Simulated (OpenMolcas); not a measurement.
# Os⁴⁺ among point charges: CASSCF and CASPT2 levels and susceptibility

Aim: the splitting of the states of Os⁴⁺ in the field of 2 point charges, its lowest levels with spin-orbit coupling and its magnetic susceptibility.

The numbers are computed with OpenMolcas 26.06 (state-averaged CASSCF and CASPT2, spin-orbit coupling by RASSI with atomic mean-field integrals), except any that are marked as measured or tabulated.

## (1) The atom as given

| Item | Value |
| --- | --- |
| Species | Os⁴⁺ (osmium, Z = 76, 72 electrons) |
| Basis | ANO-RCC-VDZP [7s6p4d2f1g], 68 functions |
| Scalar Hamiltonian | DKH2, point nucleus |
| Inactive shells | 1s 2s 2p 3s 3p 3d 4s 4p 4d 4f 5s 5p |
| Active space | 4 electrons in 5 orbitals (5d) |
| Some configurations of this space | 5d⁴ |
| Orbitals | optimised for each spin and parity, averaged over all roots |

Outer shells as boxes (Hund's rule):

5d4
```
5d [↑ ][↑ ][↑ ][↑ ][  ]
```

The ion sits among 2 point charges of -1.5 e arranged as a linear pair (D∞h), 2.31 Å from the ion.

The work runs as a chain of OpenMolcas steps in one folder; each step below is one input file. Labels, J, g values, rates, χT and fits are worked out afterwards by a script from the matrices that RASSI stores. The input lists half of the charges; inversion (Group=XYZ) makes the rest.

## (2) GATEWAY and SEWARD: basis and integrals

File a.inp:

```
&GATEWAY
Coord
1

Os 0.0 0.0 0.0
Basis=ANO-RCC-VDZP
Group=XYZ
NoMove
AngMom=0.0 0.0 0.0
AMFI
XField
1 Angstrom 0
0.000000 0.000000 2.310000 -1.500000
&SEWARD
```

Run with:

```sh
$ OMP_NUM_THREADS=1 MOLCAS_MEM=1689 MOLCAS_PROJECT=a pymolcas a.inp > a.log
```

Standard output:

```text
Basis set label: OS.ANO-RCC...7S6P4D2F1G.

      Electronic valence basis set:
      ------------------
      Associated Effective Charge  76.000000 au
      Associated Actual Charge     76.000000 au
      Nuclear Model: Point charge

      Shell  nPrim  nBasis  Cartesian Spherical Contaminant
         s      24       7        X
         p      21       6        X
         d      15       4                 X
         f      11       2                 X
         g       4       1                 X
                  Relativistic Douglas-Kroll-Hess integrals:
                    - DKH order of Hamiltonian: 2
                    - DKH order of Properties : 0
                  Atomic mean-field integrals
```

## (3) Reference wave functions, quintets of even parity, 5 roots

File a.inp:

```
&RASSCF
FileOrb=start.orb
Symmetry=1
Spin=5
nActEl=4 0 0
Inactive=15 19
Ras2=5 0
CIRoot=5 5 1
SDav=5
CIMx=300
Iter=120 100
PrWF=0.3
OrbListing=Nothing
MaxOrb=0
>>> COPY $Project.JobIph JOB001
```

start.orb holds the contracted functions of the basis, ordered by shell, or the orbitals of the step before.

Standard output, cut to the lines that bear on the results:

```text
[...]
      Number of active orbitals                  5
[...]
      Spin quantum number                      2.0
[...]
      Active orbitals                            5   0
[...]
      Number of CSFs                             5
      Number of root(s) required                 5
[...]
      Convergence after  9 iterations
[...]
      Natural orbitals and occupation numbers for root  1
      sym 1:   1.000000   1.000000  -0.000000   1.000000   1.000000
      Natural orbitals and occupation numbers for root  2
      sym 1:   1.000000   1.000000   1.000000  -0.000000   1.000000
      Natural orbitals and occupation numbers for root  3
      sym 1:   1.000000  -0.000000   1.000000   1.000000   1.000000
::    RASSCF root number  1 Total energy: -17237.05618179
::    RASSCF root number  2 Total energy: -17237.03883824
::    RASSCF root number  3 Total energy: -17237.03883824
::    RASSCF root number  4 Total energy: -17237.00414913
::    RASSCF root number  5 Total energy: -17237.00414913
```

## (4) Reference wave functions, triplets of even parity, 45 roots

File a.inp:

```
&RASSCF
FileOrb=start.orb
Symmetry=1
Spin=3
nActEl=4 0 0
Inactive=15 19
Ras2=5 0
CIRoot=45 45 1
SDav=45
CIMx=300
Iter=120 100
PrWF=0.3
OrbListing=Nothing
MaxOrb=0
>>> COPY $Project.JobIph JOB002
```

Standard output, cut to the lines that bear on the results:

```text
[...]
      Number of active orbitals                  5
[...]
      Spin quantum number                      1.0
[...]
      Active orbitals                            5   0
[...]
      Number of CSFs                            45
      Number of root(s) required                45
[...]
      Convergence after  7 iterations
[...]
      Natural orbitals and occupation numbers for root  1
      sym 1:   1.193197   1.193197   0.192775   0.710415   0.710415
      Natural orbitals and occupation numbers for root  2
      sym 1:   1.193197   1.193197   0.192775   0.710415   0.710415
      Natural orbitals and occupation numbers for root  3
      sym 1:   0.991688   1.000000   0.016623   1.000000   0.991688
::    RASSCF root number  1 Total energy: -17236.97260815
::    RASSCF root number  2 Total energy: -17236.97260815
::    RASSCF root number  3 Total energy: -17236.96955036
[...]
::    RASSCF root number 27 Total energy: -17236.91605807
::    RASSCF root number 28 Total energy: -17236.91605807
::    RASSCF root number 29 Total energy: -17236.91263101
::    RASSCF root number 30 Total energy: -17236.91263101
```

## (5) CASSCF: singlets of even parity, 50 roots

File a.inp:

```
&RASSCF
FileOrb=start.orb
Symmetry=1
Spin=1
nActEl=4 0 0
Inactive=15 19
Ras2=5 0
CIRoot=50 50 1
SDav=50
CIMx=300
Iter=120 100
PrWF=0.3
OrbListing=Nothing
MaxOrb=0
>>> COPY $Project.JobIph JOB003
```

Standard output, cut to the lines that bear on the results:

```text
[...]
      Number of active orbitals                  5
[...]
      Spin quantum number                      0.0
[...]
      Active orbitals                            5   0
[...]
      Number of CSFs                            50
      Number of root(s) required                50
[...]
      Convergence after  7 iterations
[...]
      Natural orbitals and occupation numbers for root  1
      sym 1:   1.000000   1.000000  -0.000000   1.000000   1.000000
      Natural orbitals and occupation numbers for root  2
      sym 1:   1.000000   1.000000   0.000000   1.000000   1.000000
      Natural orbitals and occupation numbers for root  3
      sym 1:   1.193914   0.659069   0.294034   0.659069   1.193914
::    RASSCF root number  1 Total energy: -17236.93600276
::    RASSCF root number  2 Total energy: -17236.93600276
::    RASSCF root number  3 Total energy: -17236.92820752
[...]
::    RASSCF root number 27 Total energy: -17236.88119310
::    RASSCF root number 28 Total energy: -17236.86535479
::    RASSCF root number 29 Total energy: -17236.86535479
::    RASSCF root number 30 Total energy: -17236.85045838
```

## (6) RASSI: spin-orbit coupling between the states

File a.inp:

```
&RASSI
NrOfJobIphs=3 5 45 50
1 2 3 4 5
1 2 3 4 5 6 7 8 9 10 11 12 13 14 15 16 17 18 19 20 21 22 23 24 25 26 27
28 29 30 31 32 33 34 35 36 37 38 39 40 41 42 43 44 45
1 2 3 4 5 6 7 8 9 10 11 12 13 14 15 16 17 18 19 20 21 22 23 24 25 26 27
28 29 30 31 32 33 34 35 36 37 38 39 40 41 42 43 44 45 46 47 48 49 50
IphNames
JOB001
JOB002
JOB003
EJob
SpinOrbit
DIPRint=1.0
SOCoupling=1000.0
Subsets=2
Property=9
'ANGMOM' 1 'ANGMOM' 2 'ANGMOM' 3 'MLTPL  1' 1 'MLTPL  1' 2 'MLTPL  1' 3
'AMFI' 1 'AMFI' 2 'AMFI' 3
SOProperty=3
'ANGMOM' 1 'ANGMOM' 2 'ANGMOM' 3
```

Standard output, cut to the lines that bear on the results:

```text
SPIN-FREE ENERGIES:
  (Shifted by EMIN (a.u.) =     -17237.0561817931)
 SF State       Relative EMIN(au)   Rel lowest level(eV)    D:o, cm**(-1)      L_eff
     1             0.0000000000        0.0000000000              0.0000         2.0
     2             0.0173435493        0.4719420200           3806.4691         2.0
     3             0.0173435493        0.4719420200           3806.4691         2.0
     4             0.0520326634        1.4158809008          11419.8496         2.0
     5             0.0520326634        1.4158809008          11419.8496         2.0
     6             0.0835736437        2.2741546988          18342.2946         4.5
     7             0.0835736437        2.2741546988          18342.2946         4.5
     8             0.0866314293        2.3573612832          19013.4010         4.7
     9             0.0866314293        2.3573612832          19013.4010         4.7
    10             0.0932838724        2.5383834813          20473.4435         4.6
[...]
Eigenvalues of complex Hamiltonian:
   -----------------------------------
  (Shifted by EMIN (a.u.) =     -17237.0561817931)
 SO State       Relative EMIN(au)   Rel lowest level(eV)    D:o, cm**(-1)     J-value
     1            -0.0458663588        0.0000000000              0.0000         0.6
     2            -0.0326535042        0.3595400910           2899.8864         1.0
     3            -0.0326535042        0.3595400911           2899.8864         1.0
     4            -0.0177281883        0.7656786271           6175.6146         1.6
     5            -0.0177281883        0.7656786271           6175.6146         1.6
     6            -0.0093674888        0.9931848496           8010.5760         1.7
     7            -0.0020665472        1.1918535919           9612.9475         2.2
     8            -0.0020665472        1.1918535922           9612.9475         2.2
     9             0.0027656684        1.3233448779          10673.4963         2.9
    10             0.0069740436        1.4378606003          11597.1278         2.0
    11             0.0069740436        1.4378606003          11597.1278         2.0
[...]
```

These steps took 22 s in all on 1 thread, shared host.

Spin-free states, with their symmetry labels:

| state | degeneracy | E (cm-1) | free-ion L (%) |
| --- | --- | --- | --- |
| 5Sigma | 1 | 0 | D (100) |
| 5Pi | 2 | 3806 | D (100) |
| 5Delta | 2 | 11420 | D (100) |
| 3Phi | 2 | 18342 | H (59) |
| 3Gamma | 2 | 19013 | H (72) |
| 3Delta | 2 | 20473 | H (63) |
| 3Pi | 2 | 20578 | F (27) |
| 3Sigma | 1 | 21096 | P (53) |
| 3H | 2 | 22099 | H (100) |
| 3Delta | 2 | 22413 | F (68) |
| 3Pi | 2 | 22970 | H (57) |
| 3Sigma | 1 | 24018 | G (74) |
| 3Sigma | 1 | 24499 | H (95) |
| 3Phi | 2 | 26170 | F (91) |
| 1I | 2 | 26376 | I (100) |
| 3Pi | 2 | 26807 | P (49) |
| 1Sigma | 1 | 28087 | G (72) |
| 3Pi | 2 | 28434 | F (45) |
| 1Pi | 2 | 28817 | G (72) |
| 3Sigma | 1 | 29362 | F (54) |
| 1H | 2 | 30165 | I (100) |
| 1Delta | 2 | 30420 | G (74) |
| 3Delta | 2 | 30486 | G (51) |
| 3Phi | 2 | 30754 | G (55) |

With spin-orbit coupling:

```json
{"E (cm-1)": "0.0", "Degeneracy": "1", "2S+1": "5", "g": ""}
{"E (cm-1)": "2900", "Degeneracy": "2", "2S+1": "5", "g": "0.00 0.00 3.86"}
{"E (cm-1)": "6176", "Degeneracy": "2", "2S+1": "5", "g": "0.00 0.00 7.42"}
{"E (cm-1)": "8011", "Degeneracy": "1", "2S+1": "5", "g": ""}
{"E (cm-1)": "9613", "Degeneracy": "2", "2S+1": "5", "g": "0.00 0.00 4.15"}
{"E (cm-1)": "10673", "Degeneracy": "1", "2S+1": "5", "g": ""}
{"E (cm-1)": "11597", "Degeneracy": "2", "2S+1": "5", "g": "0.00 0.00 9.26"}
{"E (cm-1)": "11668", "Degeneracy": "2", "2S+1": "5", "g": "0.00 0.00 5.94"}
{"E (cm-1)": "11760", "Degeneracy": "2", "2S+1": "5", "g": "0.00 0.00 3.38"}
{"E (cm-1)": "14758", "Degeneracy": "1", "2S+1": "5", "g": ""}
{"E (cm-1)": "14782", "Degeneracy": "1", "2S+1": "5", "g": ""}
{"E (cm-1)": "17415", "Degeneracy": "2", "2S+1": "5", "g": "0.00 0.00 0.45"}
{"E (cm-1)": "18452", "Degeneracy": "2", "2S+1": "3", "g": "0.00 0.00 9.60"}
{"E (cm-1)": "18699", "Degeneracy": "2", "2S+1": "3", "g": "0.00 0.00 6.98"}
{"E (cm-1)": "18913", "Degeneracy": "2", "2S+1": "5", "g": "0.00 0.00 4.02"}
{"E (cm-1)": "20925", "Degeneracy": "2", "2S+1": "3", "g": "0.00 0.00 4.73"}
{"E (cm-1)": "21065", "Degeneracy": "2", "2S+1": "5", "g": "0.00 0.00 6.97"}
{"E (cm-1)": "21897", "Degeneracy": "1", "2S+1": "3", "g": ""}
{"E (cm-1)": "23139", "Degeneracy": "2", "2S+1": "3", "g": "0.00 0.00 9.71"}
{"E (cm-1)": "23517", "Degeneracy": "2", "2S+1": "3", "g": "0.00 0.00 2.60"}
{"E (cm-1)": "25671", "Degeneracy": "2", "2S+1": "3", "g": "0.00 0.00 4.07"}
{"E (cm-1)": "25677", "Degeneracy": "1", "2S+1": "3", "g": ""}
{"E (cm-1)": "25819", "Degeneracy": "2", "2S+1": "3", "g": "0.00 0.00 2.17"}
{"E (cm-1)": "26128", "Degeneracy": "2", "2S+1": "3", "g": "0.00 0.00 11.45"}
```

The table of states holds 24 of 58 computed; the rest, higher up, is left out. Principal g values are given for doublets only; a zero marks a field direction without first-order Zeeman splitting.

Powder χT (cm³ K/mol): 0.00 at 2 K, 0.00 at 5 K, 0.00 at 10 K, 0.01 at 20 K, 0.02 at 50 K, 0.04 at 100 K, 0.05 at 150 K, 0.07 at 200 K, 0.09 at 250 K, 0.11 at 300 K.

[end of part 1 of 2]
